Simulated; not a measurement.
# EuHg (CsCl type): which electronic and magnetic state is lowest

An exercise on one series of results from a longer session: the logs are not shown, and one member is left open.

Program: an electronic-structure code. Level of theory: DFT LDA+U (U_eff = 5 eV on Eu 4f), scalar-relativistic, plane waves, PAW. These are calculated values, not measurements.

## The system as given

It takes space group Pm-3m (No. 221, cubic). Conventional cell: a = 3.880 Å, b = 3.880 Å, c = 3.880 Å, α = 90.00°, β = 90.00°, γ = 90.00°. Eu (site symmetry m-3m) has 8 Hg at 3.36 Å as nearest neighbours. Hg (site symmetry m-3m) has 8 Eu at 3.36 Å as nearest neighbours.

As a file:

```cif
data_structure
_symmetry_space_group_name_H-M 'Pm-3m'
_symmetry_Int_Tables_number 221
_cell_length_a 3.8800
_cell_length_b 3.8800
_cell_length_c 3.8800
_cell_angle_alpha 90.000
_cell_angle_beta 90.000
_cell_angle_gamma 90.000
_cell_volume 58.41
loop_
_atom_site_label
_atom_site_type_symbol
_atom_site_symmetry_multiplicity
_atom_site_Wyckoff_symbol
_atom_site_fract_x
_atom_site_fract_y
_atom_site_fract_z
_atom_site_occupancy
Eu1 Eu 1 a 0.00000 0.00000 0.00000 1
Hg1 Hg 1 b 0.50000 0.50000 0.50000 1
```

The cell is the measured one, not relaxed. An earlier run on this cell at LDA+U (U_eff = 5 eV on Eu 4f) gave -3.18 GPa at 29.206 Å³/atom (8×8×8 mesh), metallic, moments in the atoms' spheres Eu 6.95 μB. The cell is stretched at this level.

Set-up of the first run:

input.yaml

```yaml
crystal:
  lattice:
    - [3.8799984058, 0.0, 0.0]
    - [0.0, 3.8799984058, 0.0]
    - [0.0, 0.0, 3.8799984058]
  atoms:
    - { symbol: Eu, position: [0.0, 0.0, 0.0] }
    - { symbol: Hg, position: [0.5, 0.5, 0.5] }
basis:
  ecutwfc: 420
  ecutrho_ratio: 4
kpoints:
  mp_grid: { grid: [8, 8, 8] }
hamiltonian:
  xc: lda
  hubbard: { sites: [{ species: Eu, l: f, u_eff: 5.0 }] }
scf:
  occupations: { method: gaussian, width: 0.05 }
output:
  forces: true
  stress: true
  eigenvalues: true
  populations: true
  hubbard: { sites: [{ species: Eu, l: f }] }
```

On the command line:

```console
$ dft run input.yaml --threads 4 --pin off --max-ram 9216MiB --backend cpu --events-out ev --progress --plain --runs-dir out
```

Among the steps run: No spin polarisation; Seeding on a coarse mesh: antiferromagnetic, doubled cell, propagation vector (0, 0, 1/2); Antiferromagnetic, doubled cell, propagation vector (0, 0, 1/2); Seeding on a coarse mesh: antiferromagnetic, doubled cell, propagation vector (0, 1/2, 1/2); Antiferromagnetic, doubled cell, propagation vector (0, 1/2, 1/2); Seeding on a coarse mesh: antiferromagnetic, doubled cell, propagation vector (1/2, 1/2, 1/2); Antiferromagnetic, doubled cell, propagation vector (1/2, 1/2, 1/2); Seeding on a coarse mesh: small parallel starting moments; Small parallel starting moments.

One table of the session follows, with a row left open; its other results are not shown here.

| start | from the base state (meV/atom) | pressure (GPa) |
| --- | --- | --- |
| ferromagnetic | 0.0 | -3.18 |
| no spin polarisation | 4496.0 | -6.71 |
| antiferromagnetic, doubled cell, propagation vector (0, 0, 1/2) | 2.7 | -3.12 |
| antiferromagnetic, doubled cell, propagation vector (0, 1/2, 1/2) | ? | ? |
| antiferromagnetic, doubled cell, propagation vector (1/2, 1/2, 1/2) | 6.0 | -3.09 |
| small parallel starting moments | 0.0 | -3.18 |

**Question.** Estimate the row for antiferromagnetic, doubled cell, propagation vector (0, 1/2, 1/2).

**Answer.** from the base state (meV/atom): -3.3; pressure (GPa): -3.21. In the column «from the base state (meV/atom)» it is the lowest.

Propagation vectors are in units of the typed cell's reciprocal vectors.

Caveats from the session: Spin–orbit coupling is left out, though the cell holds Hg; in elements this heavy it can shift levels and gaps by tenths of an eV. Warnings in the runs' records: filled band counts differ across k points, stability check not made, given moment on shells.

Timing: 10 of the runs behind this (LDA+U single point; inputs of 2 to 4 atoms) needed 1.4 to 6.7 s of wall time each (median 3.8 s), on 4 threads of Intel Xeon 6975P-C (Granite Rapids). The hosts were shared with other jobs. The program was a development build.
